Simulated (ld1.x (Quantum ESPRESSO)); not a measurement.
# H: generating and testing a PAW potential

Task: generate the file, and judge it by its errors in other configurations, its logarithmic derivatives, its ghosts and its cutoff.

Method: ld1.x (Quantum ESPRESSO) 7.5, PBEsol, scalar-relativistic.

## (1) The design

Typed settings, in words:

* element: hydrogen (H, Z = 1)
* type: PAW
* frozen core: none
* valence charge: 1
* reference configuration: 1s1
* partial waves: 1s (bound): rcut 0.70, rcutus 0.85 bohr; 1s channel at 4.85 Ry: rcut 0.70, rcutus 0.85 bohr; 2p channel at 0.15 Ry: rcut 0.60, rcutus 0.65 bohr; 2p channel at 2.65 Ry: rcut 0.60, rcutus 0.65 bohr
* local potential: all-electron potential smoothed inside 0.75 bohr (lloc = -2)
* core correction: not asked for
* augmentation charge: BESSEL, radius 0.55 bohr

The outer shells as boxes (Hund's rule for the drawing; the calculation is spin-unpolarised):

```
1s [↑ ]
```

An earlier all-electron run gives the scale for the radii.

All-electron outer shells of the reference configuration (PBEsol, scalar-relativistic, ld1.x):

```csv
shell,level (eV),outermost node (bohr),outermost maximum (bohr)
1s,-6.33,–,1.05
```

## (2) The generation run

Input file H.in:

```
 &input
   title='H', zed=1., rel=1, dft='PBESOL', iswitch=3,
   config='1s1 2p-2',
   nld=2, rlderiv=0.95, eminld=-2.0, emaxld=5.0, deld=0.02
 /
 &inputp
   pseudotype=3, lpaw=.true., tm=.true., lloc=-2, rcloc=0.75,
   nlcc=.false.,
   which_augfun='BESSEL', rmatch_augfun=0.55,
   file_pseudopw='H.UPF', file_wfcaegen='ae.wfc', file_wfcncgen='nc.wfc', file_beta='beta', file_chi='chi', file_wfcusgen='us.wfc'
 /
4
1S  1  0   1.00   0.00  0.70  0.85  0.0
1S  1  0   0.00   4.85  0.70  0.85  0.0
2P  2  1  -2.00   0.15  0.60  0.65  0.0
2P  2  1  -2.00   2.65  0.60  0.65  0.0
 &test
   configts(1)='1s1'
 /
```

Started as:

```bash
$ ld1.x < H.in > H.out
```

The output, H.out (without the banner and most projector matrices):

```text
     Program LD1 v.7.5
     --------------------------- All-electron run ----------------------------

     H
     scalar relativistic calculation

     atomic number is  1.00
     dft =PBESOL   lsd =0 sic =0 latt =0  beta=0.20 tr2=1.0E-14
     Exchange-correlation= PBESOL
                           (   1   4  10   8   0   0   0)
     mesh = 929 r(mesh) =  99.48432 a.u. xmin = -7.00 dx = 0.01250
     1 Ry =  13.60569312 eV, c = 137.03599908

     n l     nl                  e(Ry)          e(Ha)          e(eV)
     1 0     1S 1( 1.00)        -0.4654        -0.2327        -6.3320

     final scf error:  8.6E-15 reached in  12 iterations

     Etot =      -0.900064 Ry,      -0.450032 Ha,     -12.246000 eV

     Ekin =       0.871458 Ry,       0.435729 Ha,      11.856796 eV
     Encl =      -1.865461 Ry,      -0.932731 Ha,     -25.380892 eV
     Eh   =       0.573310 Ry,       0.286655 Ha,       7.800273 eV
     Exc  =      -0.479371 Ry,      -0.239686 Ha,      -6.522177 eV

     normalization and overlap integrals

     s(1S/1S) =  1.000000  <r> =   1.6518  <r2> =    3.7265  r(max) =   1.0513

     ------------------------ End of All-electron run ------------------------

     --------------------- Generating PAW atomic setup --------------------

      Generating local potential from pseudized AE potential:
      Matching radius rcloc =   0.7500
      Enforcing V''(0)=0 (lloc=-2)

      Local pseudo, rcloc= 0.741 Estimated cut-off energy=    52.11 Ry

      Computing core charge for PAW:
      Integrated core pseudo-charge :   0.00
      Wfc-us  1S rcutus= 0.839  Estimated cut-off energy=    61.97 Ry
      Wfc-us  1S rcutus= 0.839  Estimated cut-off energy=    81.18 Ry
      Wfc-us  2P rcutus= 0.654  Estimated cut-off energy=   158.34 Ry
      Wfc-us  2P rcutus= 0.654  Estimated cut-off energy=   160.73 Ry

     Required augmentation: BESSEL   radius:    0.550000
     Suggested rho cutoff for augmentation: 176.44 Ry

     Estimated PAW energy =   -0.899995 Ryd

     The PAW screened D coefficients
    -0.17581    -0.24159     0.00000     0.00000
    -0.24159    -0.30984     0.00000     0.00000
     0.00000     0.00000    -0.10831    -0.11360
     0.00000     0.00000    -0.11360    -0.11907

     The PAW descreened D coefficients (US)
    -0.16121    -0.21449     0.00000     0.00000
    -0.21449    -0.26263     0.00000     0.00000
     0.00000     0.00000    -0.11149    -0.11679
     0.00000     0.00000    -0.11679    -0.12224

     ------------------- End of pseudopotential generation -------------------

     [... the all-electron block is printed once more ...]


     Computing logarithmic derivative in   0.94532
     Computing logarithmic derivative in   0.94532
     Computing the partial wave expansion
     R is outside the sphere for l=    0 j= 0.00
     R is outside the sphere for l=    0 j= 0.00
     R is outside the sphere for l=    1 j= 0.00
     R is outside the sphere for l=    1 j= 0.00

     ---------------------- Testing the pseudopotential ----------------------

     H
     scalar relativistic calculation

     atomic number is  1.00   valence charge is  1.00
     dft = SLA  PW   PSX  PSC   lsd =0 sic =0 latt =0  beta=0.20 tr2=1.0E-14
     mesh = 929 r(mesh) =  99.48432 xmin = -7.00 dx = 0.01250

     n l     nl             e AE (Ry)        e PS (Ry)    De AE-PS (Ry)
     1 0     1S   1( 1.00)       -0.46539       -0.46539        0.00000

     eps = 3.8E-16  iter =  3

     Etot =      -0.900064 Ry,      -0.450032 Ha,     -12.246000 eV
     Etotps =    -0.899999 Ry,      -0.450000 Ha,     -12.245116 eV

     Ekin =       0.871525 Ry,       0.435763 Ha,      11.857705 eV
     Encl =      -1.865463 Ry,      -0.932732 Ha,     -25.380920 eV
     Ehrt =       0.573310 Ry,       0.286655 Ha,       7.800286 eV
     Ecxc =      -0.479372 Ry,      -0.239686 Ha,      -6.522186 eV

     ---------------------- End of pseudopotential test ----------------------
```

Run time: 0.34 s. Hardware: 1 thread of Neoverse-V2, shared host. This counts the later configuration tests of the new file too.

Partial waves on a coarse radial grid (AE all-electron, PS pseudo):

```csv
r (bohr),1s AE,1s PS
0.042,0.0757,0.0621
0.085,0.1468,0.1249
0.128,0.2117,0.1861
0.170,0.2695,0.2436
0.212,0.3222,0.2981
0.255,0.3711,0.3505
0.298,0.4154,0.3989
0.340,0.4544,0.4420
0.382,0.4895,0.4810
0.425,0.5217,0.5165
0.467,0.5498,0.5471
0.510,0.5753,0.5744
0.552,0.5973,0.5975
0.595,0.6170,0.6177
0.638,0.6342,0.6349
0.680,0.6486,0.6491
0.722,0.6609,0.6612
0.765,0.6715,0.6716
0.807,0.6800,0.6800
0.850,0.6869,0.6869
0.892,0.6921,0.6921
0.935,0.6960,0.6960
0.977,0.6984,0.6984
1.020,0.6997,0.6997
1.062,0.6998,0.6998
1.105,0.6989,0.6989
```

## (3) Configuration tests

Input file H.test.in:

```
 &input
   title='H', zed=1., rel=1, dft='PBESOL', iswitch=2,
   config='1s1 2p-2'
 /
 &test
   file_pseudo='H.UPF', nconf=2,
   configts(1)='1s1',
   configts(2)='1s0.5'
 /
```

Started as:

```bash
$ ld1.x < H.test.in > H.test.out
```

H.test.out, the pseudopotential blocks:

```text
     ---------------------- Testing the pseudopotential ----------------------

     H
     scalar relativistic calculation

     atomic number is  1.00   valence charge is  1.00
     dft =SLA  PW   PSX  PSC   lsd =0 sic =0 latt =0  beta=0.20 tr2=1.0E-14
     mesh = 929 r(mesh) =  99.48432 xmin = -7.00 dx = 0.01250

     n l     nl             e AE (Ry)        e PS (Ry)    De AE-PS (Ry)
     1 0     1S   1( 1.00)       -0.46539       -0.46539        0.00000

     eps = 3.6E-16  iter =  3

     Etot =      -0.900064 Ry,      -0.450032 Ha,     -12.246000 eV
     Etotps =    -0.899999 Ry,      -0.450000 Ha,     -12.245116 eV

     Ekin =       0.871525 Ry,       0.435763 Ha,      11.857705 eV
     Encl =      -1.865463 Ry,      -0.932732 Ha,     -25.380920 eV
     Ehrt =       0.573310 Ry,       0.286655 Ha,       7.800286 eV
     Ecxc =      -0.479372 Ry,      -0.239686 Ha,      -6.522186 eV

     ---------------------- End of pseudopotential test ----------------------

     ---------------------- Testing the pseudopotential ----------------------

     H
     [...]
     n l     nl             e AE (Ry)        e PS (Ry)    De AE-PS (Ry)
     1 0     1S   1( 0.50)       -0.91309       -0.91306       -0.00003

     eps = 6.7E-15  iter =  4

     Etot =      -0.557674 Ry,      -0.278837 Ha,      -7.587536 eV
     Etotps =    -0.557605 Ry,      -0.278803 Ha,      -7.586606 eV
     dEtot_ae =       0.342391 Ry
     dEtot_ps =       0.342394 Ry,   Delta E=      -0.000003 Ry

     [...]
     ---------------------- End of pseudopotential test ----------------------
```

The tests as a table, with energies relative to 1s1.

```csv
valence configuration,charge,ΔE all-electron (eV),error AE − PS (meV)
1s0.5,+0.5,4.658,0.0
```

## (4) Does it scatter like the atom?

Taken from the files of the generation run. The phase is arctan(r·u′/u) with u = r·R, unwrapped, with energies in Ry. A pole is an energy at which the radial function vanishes at the test radius. The pseudo phase is shifted by a multiple of π to meet the all-electron one at the reference energy. Levels narrower than the energy grid can be missing from the poles. The last column is the largest difference on the grid between −1 and +1 Ry.

```tsv
channel	radius (bohr)	reference (Ry)	poles AE	poles PS	window around the reference with phases within 0.05 rad (Ry)	largest difference near zero (rad)
s	0.94	-0.47	none	none	the whole range	0.000
p	0.94	0.15	none	none	the whole range	0.000
```

Phases (rad) along the scan:

```csv
E (Ry),s AE,s PS,p AE,p PS
-2.00,0.648,0.648,1.107,1.107
-1.52,0.518,0.518,1.089,1.089
-1.04,0.352,0.352,1.069,1.069
-0.56,0.141,0.141,1.046,1.046
-0.08,-0.107,-0.107,1.021,1.021
0.40,-0.370,-0.370,0.993,0.993
0.88,-0.616,-0.616,0.960,0.960
1.36,-0.823,-0.823,0.924,0.924
1.84,-0.987,-0.987,0.882,0.882
2.32,-1.115,-1.115,0.834,0.834
2.80,-1.215,-1.215,0.777,0.777
3.28,-1.295,-1.295,0.711,0.711
3.76,-1.359,-1.359,0.633,0.633
4.24,-1.413,-1.413,0.542,0.542
4.72,-1.458,-1.458,0.434,0.434
```

## (5) What came out

| quantity | value |
| --- | --- |
| cutoffs | not determined |
| bound ghosts | not determined |
| largest test error (AE − PS) | 0.0 meV, for 1s0.5 |
| largest phase difference near zero energy, channels read | 0.000 rad |

**Reading.** By total energies transferability is very good: the largest error is 0.0 meV on 4.7 eV, for 1s0.5. Ghosts could not be judged. Near zero energy the phases of the channels with partial waves agree within 0.001 rad.
